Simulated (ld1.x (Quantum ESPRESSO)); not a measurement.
# Pseudopotential generation for erbium: TM, LDA (PW92), part 2 of 2

Task: generate the file, and judge it by its errors in other configurations, its logarithmic derivatives, its ghosts and its cutoff.

ld1.x (Quantum ESPRESSO) 7.5; LDA (PW92), scalar-relativistic. Step numbers count through all parts.

## 3. Transferability test

Contents of Er.test.in:

```
 &input
   title='Er', zed=68., rel=1, dft='PW', iswitch=2,
   config='[Xe] 4f11 5d0 6s0 6p0'
 /
 &test
   file_pseudo='Er.UPF', nconf=10,
   configts(1)='4f11 5s2 5p6 5d0 6s0 6p0',
   configts(2)='4f12 5s2 5p6 5d0 6s2 6p0',
   configts(3)='4f12 5s2 5p6 5d0 6s1 6p0',
   configts(4)='4f12 5s2 5p6 5d0 6s0 6p0',
   configts(5)='4f10 5s2 5p6 5d0 6s0 6p0',
   configts(6)='4f12 5s2 5p6 5d1 6s0 6p0',
   configts(7)='4f11 5s2 5p6 5d1 6s2 6p0',
   configts(8)='4f12 5s1 5p6 5d0 6s2 6p0',
   configts(9)='4f11 5s2 5p6 5d0 6s0 6p0', lsdts(9)=1,
   configts(10)='4f12 5s2 5p6 5d0 6s2 6p0', lsdts(10)=1
 /
```

Command:

```bash
ld1.x < Er.test.in > Er.test.out
```

Er.test.out, the pseudopotential blocks, each with the warnings that came before it:

```text
     Warning: n=2, l=0 expected 1 nodes, found 2
     ---------------------- Testing the pseudopotential ----------------------

     Er
     scalar relativistic calculation

     atomic number is 68.00   valence charge is 22.00
     dft =PW   lsd =0 sic =0 latt =0  beta=0.20 tr2=1.0E-14
     mesh =1267 r(mesh) = 100.03222 xmin = -7.00 dx = 0.01250

     n l     nl             e AE (Ry)        e PS (Ry)    De AE-PS (Ry)
     4 3     4F   1(11.00)       -2.63071       -2.63071        0.00000
     1 0     5S   1( 2.00)       -6.04778       -6.04783        0.00005
     2 1     5P   1( 6.00)       -4.08984       -4.08986        0.00002
     3 2     5D   1( 0.00)       -1.85230       -1.85230        0.00000
     2 0     6S   1( 0.00)       -1.73864       -2.26024        0.52159  !
     3 1     6P   1( 0.00)       -1.29035       -1.29793        0.00758  !

     eps = 9.2E-15  iter = 10

     Etot =  -26152.887813 Ry,  -13076.443907 Ha, -355828.165869 eV
     Etotps =  -436.410877 Ry,    -218.205439 Ha,   -5937.672472 eV

     Ekin =     395.684831 Ry,     197.842415 Ha,    5383.566379 eV
     Encl =    -704.326254 Ry,    -352.163127 Ha,   -9582.846875 eV
     Ehrt =     312.314939 Ry,     156.157469 Ha,    4249.261216 eV
     Ecxc =    -112.814829 Ry,     -56.407414 Ha,   -1534.923937 eV
     (Ecc =     -64.420751 Ry,     -32.210376 Ha,    -876.488971 eV)
     Epseu=    -327.269564 Ry,    -163.634782 Ha,   -4452.729254 eV

     ---------------------- End of pseudopotential test ----------------------

     ---------------------- Testing the pseudopotential ----------------------

     Er
     [...]
     n l     nl             e AE (Ry)        e PS (Ry)    De AE-PS (Ry)
     4 3     4F   1(12.00)       -0.24675       -0.07749       -0.16926  !
     1 0     5S   1( 2.00)       -3.82367       -3.70577       -0.11790  !
     2 1     5P   1( 6.00)       -1.94984       -1.84144       -0.10841  !
     3 2     5D   1( 0.00)       -0.07925       -0.02955       -0.04970  !
     2 0     6S   1( 2.00)       -0.29294       -0.30880        0.01586  !
     3 1     6P   1( 0.00)       -0.08688       -0.02606       -0.06082  !

     eps = 4.7E-15  iter = 15

     Etot =  -26156.218164 Ry,  -13078.109082 Ha, -355873.477592 eV
     Etotps =  -439.872659 Ry,    -219.936329 Ha,   -5984.772411 eV
     dEtot_ae =      -3.330350 Ry
     dEtot_ps =      -3.461782 Ry,   Delta E=       0.131431 Ry

     [...]
     ---------------------- End of pseudopotential test ----------------------

     ---------------------- Testing the pseudopotential ----------------------

     Er
     [...]
     n l     nl             e AE (Ry)        e PS (Ry)    De AE-PS (Ry)
     4 3     4F   1(12.00)       -0.73681       -0.60171       -0.13510  !
     1 0     5S   1( 2.00)       -4.31912       -4.23135       -0.08778  !
     2 1     5P   1( 6.00)       -2.44368       -2.36418       -0.07950  !
     3 2     5D   1( 0.00)       -0.51023       -0.46679       -0.04343  !
     2 0     6S   1( 1.00)       -0.68584       -0.74247        0.05663  !
     3 1     6P   1( 0.00)       -0.41302       -0.12867       -0.28435  !

     eps = 4.0E-16  iter = 15

     Etot =  -26155.733148 Ry,  -13077.866574 Ha, -355866.878623 eV
     Etotps =  -439.354133 Ry,    -219.677066 Ha,   -5977.717501 eV
     dEtot_ae =      -2.845335 Ry
     dEtot_ps =      -2.943255 Ry,   Delta E=       0.097920 Ry

     [...]
     ---------------------- End of pseudopotential test ----------------------

     ---------------------- Testing the pseudopotential ----------------------

     Er
     [...]
     n l     nl             e AE (Ry)        e PS (Ry)    De AE-PS (Ry)
     4 3     4F   1(12.00)       -1.30493       -1.29661       -0.00833  !
     1 0     5S   1( 2.00)       -4.89487       -4.89938        0.00452
     2 1     5P   1( 6.00)       -3.01511       -3.01854        0.00343
     3 2     5D   1( 0.00)       -1.00410       -1.01259        0.00850  !
     2 0     6S   1( 0.00)       -1.09403       -1.27913        0.18510  !
     3 1     6P   1( 0.00)       -0.74535       -0.74840        0.00305

     eps = 9.1E-15  iter = 12

     Etot =  -26154.839323 Ry,  -13077.419661 Ha, -355854.717506 eV
     Etotps =  -438.355415 Ry,    -219.177707 Ha,   -5964.129251 eV
     dEtot_ae =      -1.951509 Ry
     dEtot_ps =      -1.944537 Ry,   Delta E=      -0.006972 Ry

     [...]
     ---------------------- End of pseudopotential test ----------------------

     ---------------------- Testing the pseudopotential ----------------------

     Er
     [...]
     n l     nl             e AE (Ry)        e PS (Ry)    De AE-PS (Ry)
     4 3     4F   1(10.00)       -4.15795       -4.15774       -0.00020
     1 0     5S   1( 2.00)       -7.32257       -7.32102       -0.00156
     2 1     5P   1( 6.00)       -5.27521       -5.27135       -0.00386
     3 2     5D   1( 0.00)       -2.82351       -2.80446       -0.01905  !
     2 0     6S   1( 0.00)       -2.46542       -2.46542        0.00000
     3 1     6P   1( 0.00)       -1.92504       -1.94270        0.01766  !

     eps = 7.0E-15  iter = 14

     Etot =  -26149.505379 Ry,  -13074.752690 Ha, -355782.145507 eV
     Etotps =  -433.030129 Ry,    -216.515064 Ha,   -5891.675045 eV
     dEtot_ae =       3.382434 Ry
     dEtot_ps =       3.380748 Ry,   Delta E=       0.001686 Ry

     [...]
     ---------------------- End of pseudopotential test ----------------------

     ---------------------- Testing the pseudopotential ----------------------

     Er
     [...]
     n l     nl             e AE (Ry)        e PS (Ry)    De AE-PS (Ry)
     4 3     4F   1(12.00)       -0.62274       -0.61543       -0.00732  !
     1 0     5S   1( 2.00)       -4.19731       -4.19855        0.00124
     2 1     5P   1( 6.00)       -2.32852       -2.32857        0.00005
     3 2     5D   1( 1.00)       -0.43662       -0.43977        0.00315
     2 0     6S   1( 0.00)       -0.63305       -0.73590        0.10285  !
     3 1     6P   1( 0.00)       -0.37615       -0.37575       -0.00040

     eps = 5.0E-15  iter = 17

     Etot =  -26155.546485 Ry,  -13077.773242 Ha, -355864.338934 eV
     Etotps =  -439.068608 Ry,    -219.534304 Ha,   -5973.832735 eV
     dEtot_ae =      -2.658671 Ry
     dEtot_ps =      -2.657730 Ry,   Delta E=      -0.000941 Ry

     [...]
     ---------------------- End of pseudopotential test ----------------------

     ---------------------- Testing the pseudopotential ----------------------

     Er
     [...]
     n l     nl             e AE (Ry)        e PS (Ry)    De AE-PS (Ry)
     4 3     4F   1(11.00)       -0.71128       -0.37800       -0.33328  !
     1 0     5S   1( 2.00)       -4.12731       -3.91236       -0.21495  !
     2 1     5P   1( 6.00)       -2.19585       -2.00886       -0.18699  !
     3 2     5D   1( 1.00)       -0.16561       -0.07752       -0.08809  !
     2 0     6S   1( 2.00)       -0.33494       -0.38826        0.05332  !
     3 1     6P   1( 0.00)       -0.10210       -0.07618       -0.02592  !

     eps = 1.0E-14  iter = 25

     Etot =  -26155.863573 Ry,  -13077.931786 Ha, -355868.653141 eV
     Etotps =  -439.698063 Ry,    -219.849031 Ha,   -5982.396911 eV
     dEtot_ae =      -2.975760 Ry
     dEtot_ps =      -3.287186 Ry,   Delta E=       0.311426 Ry

     [...]
     ---------------------- End of pseudopotential test ----------------------

     ---------------------- Testing the pseudopotential ----------------------

     Er
     [...]
     n l     nl             e AE (Ry)        e PS (Ry)    De AE-PS (Ry)
     4 3     4F   1(12.00)       -1.18540       -0.84600       -0.33940  !
     1 0     5S   1( 1.00)       -4.74591       -4.52498       -0.22093  !
     2 1     5P   1( 6.00)       -2.82246       -2.62725       -0.19522  !
     3 2     5D   1( 0.00)       -0.72299       -0.60919       -0.11380  !
     2 0     6S   1( 2.00)       -0.80275       -0.84471        0.04196  !
     3 1     6P   1( 0.00)       -0.48519       -0.14556       -0.33963  !

     eps = 6.1E-15  iter = 16

     Etot =  -26151.949116 Ry,  -13075.974558 Ha, -355815.394247 eV
     Etotps =  -435.768739 Ry,    -217.884370 Ha,   -5928.935738 eV
     dEtot_ae =       0.938697 Ry
     dEtot_ps =       0.642138 Ry,   Delta E=       0.296559 Ry

     [...]
     ---------------------- End of pseudopotential test ----------------------

     BEWARE! Errors in PS-KS equations
     ---------------------- Testing the pseudopotential ----------------------

     Er
     [...]
     n l     nl             e AE (Ry)        e PS (Ry)    De AE-PS (Ry)
     4 3     4F   1( 7.00)       -2.70782       -2.72003        0.01221  !
     1 0     5S   1( 1.00)       -6.08945       -6.09390        0.00445
     2 1     5P   1( 3.00)       -4.12070       -4.12352        0.00281
     3 2     5D   1( 0.00)       -1.86564       -1.86437       -0.00128
     2 0     6S   1( 0.00)       -1.74444       -1.74444        0.00000
     3 1     6P   1( 0.00)       -1.29457       -1.30312        0.00855  !
     4 3     4F   2( 4.00)       -2.53668       -2.52254       -0.01414  !
     1 0     5S   2( 1.00)       -5.99930       -5.99448       -0.00481
     2 1     5P   2( 3.00)       -4.05436       -4.05130       -0.00307
     3 2     5D   2( 0.00)       -1.83735       -1.83898        0.00163
     2 0     6S   2( 0.00)       -1.73192       -2.25149        0.51958  !
     3 1     6P   2( 0.00)       -1.28542       -1.29191        0.00649  !

     eps = 8.3E-15  iter = 14

     Etot =  -26153.016237 Ry,  -13076.508119 Ha, -355829.913168 eV
     Etotps =  -436.558969 Ry,    -218.279484 Ha,   -5939.687356 eV
     dEtot_ae =      -0.128424 Ry
     dEtot_ps =      -0.148091 Ry,   Delta E=       0.019667 Ry

     [...]
     ---------------------- End of pseudopotential test ----------------------

     BEWARE! Errors in PS-KS equations
     ---------------------- Testing the pseudopotential ----------------------

     Er
     [...]
     n l     nl             e AE (Ry)        e PS (Ry)    De AE-PS (Ry)
     4 3     4F   1( 7.00)       -0.29687       -0.13848       -0.15839  !
     1 0     5S   1( 1.00)       -3.85230       -3.73958       -0.11272  !
     2 1     5P   1( 3.00)       -1.97061       -1.86624       -0.10438  !
     3 2     5D   1( 0.00)       -0.08342       -0.03311       -0.05030  !
     2 0     6S   1( 1.00)       -0.29487       -0.31781        0.02295  !
     3 1     6P   1( 0.00)       -0.08756       -0.02627       -0.06129  !
     4 3     4F   2( 5.00)       -0.19041       -0.01504       -0.17537  !
     1 0     5S   2( 1.00)       -3.79276       -3.67438       -0.11838  !
     2 1     5P   2( 3.00)       -1.92780       -1.81970       -0.10810  !
     3 2     5D   2( 0.00)       -0.07528       -0.02841       -0.04687  !
     2 0     6S   2( 1.00)       -0.29110       -0.30196        0.01086  !
     3 1     6P   2( 0.00)       -0.08627       -0.02588       -0.06039  !

     eps = 1.3E-15  iter = 32

     Etot =  -26156.271441 Ry,  -13078.135721 Ha, -355874.202469 eV
     Etotps =  -439.934366 Ry,    -219.967183 Ha,   -5985.611977 eV
     dEtot_ae =      -3.383628 Ry
     dEtot_ps =      -3.523489 Ry,   Delta E=       0.139861 Ry

     [...]
     ---------------------- End of pseudopotential test ----------------------
```

2 tests gave no usable energy difference.

Energies count from the reference configuration 4f11 5s2 5p6 5d0 6s0 6p0; the error is all-electron less pseudo.

| valence configuration | charge | ΔE all-electron (eV) | error AE − PS (meV) |
| --- | --- | --- | --- |
| 4f12 5s2 5p6 5d0 6s2 6p0 | 0 | -45.312 | +1788 |
| 4f12 5s2 5p6 5d0 6s1 6p0 | +1 | -38.713 | +1332 |
| 4f12 5s2 5p6 5d0 6s0 6p0 | +2 | -26.552 | -95 |
| 4f10 5s2 5p6 5d0 6s0 6p0 | +4 | 46.020 | +23 |
| 4f12 5s2 5p6 5d1 6s0 6p0 | +1 | -36.173 | -13 |
| 4f11 5s2 5p6 5d1 6s2 6p0 | 0 | -40.487 | +4237 |
| 4f12 5s1 5p6 5d0 6s2 6p0 | +1 | 12.772 | +4035 |

## 4. Logarithmic derivatives

Taken from the files of the generation run. The phase is arctan(r·u′/u) with u = r·R, unwrapped, with energies in Ry. A pole is an energy at which the radial function vanishes at the test radius. The pseudo phase is shifted by a multiple of π to meet the all-electron one at the reference energy. Levels narrower than the energy grid can be missing from the poles. The last column is the largest difference on the grid between −1 and +1 Ry.

```tsv
channel	radius (bohr)	reference (Ry)	poles AE	poles PS	window around the reference with phases within 0.05 rad (Ry)	largest difference near zero (rad)
s	3.40	-6.05	-6.06, -0.81, 4.66	-6.06, -2.27, -0.21	below -2.8	3.045
p	3.40	-4.09	-4.06, 0.23	-4.06, 0.16	below -1.4	0.020
d	3.40	-1.85	-1.64, 2.12	-1.64, 2.25	below -0.2	0.111
f	3.40	-2.63	-2.62, 0.73, 4.93	-2.62, 0.82	below -0.6	0.066
```

Phases (rad) along the scan:

```csv
E (Ry),s AE,s PS,f AE,f PS
-8.00,1.450,1.450,1.461,1.461
-7.52,1.444,1.444,1.457,1.457
-7.04,1.438,1.438,1.452,1.452
-6.56,1.430,1.430,1.447,1.447
-6.08,1.388,1.388,1.442,1.442
-5.60,-1.726,-1.726,1.435,1.435
-5.12,-1.740,-1.740,1.428,1.428
-4.64,-1.756,-1.756,1.419,1.419
-4.16,-1.778,-1.779,1.408,1.408
-3.68,-1.810,-1.813,1.395,1.395
-3.20,-1.864,-1.873,1.376,1.376
-2.72,-1.976,-2.064,1.340,1.340
-2.24,-2.369,-4.773,-1.816,-1.816
-1.76,-4.055,-5.328,-1.873,-1.873
-1.28,-4.574,-7.171,-1.984,-1.982
-0.80,-4.714,-7.698,-2.328,-2.313
-0.32,-4.794,-7.833,-3.840,-3.774
0.16,-4.867,-7.909,-4.515,-4.492
0.64,-4.968,-7.974,-4.691,-4.673
1.12,-5.186,-8.054,-4.792,-4.770
1.60,-6.084,-8.200,-4.897,-4.858
2.08,-7.324,-8.673,-5.105,-4.991
2.56,-7.612,-10.166,-6.162,-5.394
3.04,-7.719,-10.676,-7.449,-7.015
3.52,-7.776,-10.822,-7.678,-7.565
4.00,-7.815,-10.892,-7.766,-7.707
4.48,-7.844,-10.934,-7.818,-7.775
4.96,-7.870,-10.965,-7.856,-7.817
```

## 5. Plane-wave convergence, by spherical Bessel functions

This step uses the generator's waves and projectors in a separate script. Basis: spherical Bessel functions vanishing at 20 bohr, q² up to the cutoff; potential fixed at the reference.

All-electron valence levels (Ry): 5s -6.0478, 6s -1.7386, 5d -1.8523, 4f -2.6307, 5p -4.0898, 6p -1.2904. The lowest levels of each channel (Ry) by cutoff; the last column sums, over occupied levels, occupation times the distance from the level at 400 Ry. A positive value at high cutoff is not a bound level.

```csv
cutoff (Ry),s #1,s #2,s #3,d #1,f #1,p #1,p #2,Σ f·Δε (mRy)
8,-5.7861,-1.8979,-0.8610,-1.7190,-0.6678,-3.8827,-1.2274,23358.0
25,-5.9743,-2.1247,-1.1417,-1.8522,-0.6908,-4.0653,-1.2928,21632.3
50,-6.0209,-2.2180,-1.2915,-1.8523,-0.6944,-4.0884,-1.2977,21362.3
100,-6.0462,-2.3500,-1.4116,-1.8523,-0.8488,-4.0898,-1.2979,19603.5
180,-6.0478,-2.3635,-1.4205,-1.8523,-2.5675,-4.0899,-1.2979,694.5
260,-6.0478,-2.3641,-1.4209,-1.8523,-2.6301,-4.0899,-1.2979,5.9
400,-6.0478,-2.3642,-1.4209,-1.8523,-2.6307,-4.0899,-1.2979,0.0
```

The sum stays within 10 mRy from 260 Ry and within 1 mRy only somewhere over 300 Ry. The sum leaves out empty levels, which can need more. Ghost test: ghost state, bound below the all-electron valence or empty levels of the same l: s at -32.2 eV.

## 6. What came out

The summary covers parts 1 to 2.

```
                                                quantity                                                       value
               cutoffs for 10 and 1 mRy, occupied levels                                      260 Ry and over 300 Ry
                                            bound ghosts                                              s at -32.17 eV
                            largest test error (AE − PS)  +4237 meV, for 4f11 5s2 5p6 5d1 6s2 6p0 (2 tests unsolved)
largest phase difference near zero energy, channels read                                                   3.045 rad
```

**Reading.** It has a bound ghost (s), a state that the atom doesn't have, and that rules the file out. By total energies transferability is poor: the largest error is 4237 meV on 40.5 eV, for 4f11 5s2 5p6 5d1 6s2 6p0. Of the tests 2 gave no usable energy difference, which is a warning in itself. The potential is very hard: the looser tolerance needs 260 Ry. The tighter tolerance needs over 300 Ry, and converged work needs a cutoff nearer that. The slowest occupied level is 4f: taken alone it needs 260 Ry to come within 1 mRy, against 140 Ry for 5s. Near zero energy the largest phase difference among the channels read is 3.04 rad, in the s channel. A step near π is an extra or missing state, not a misfit of shape. 

The run behind this took 3.5 s of wall time on one thread of Arm Neoverse N1. The machine was shared with other jobs.
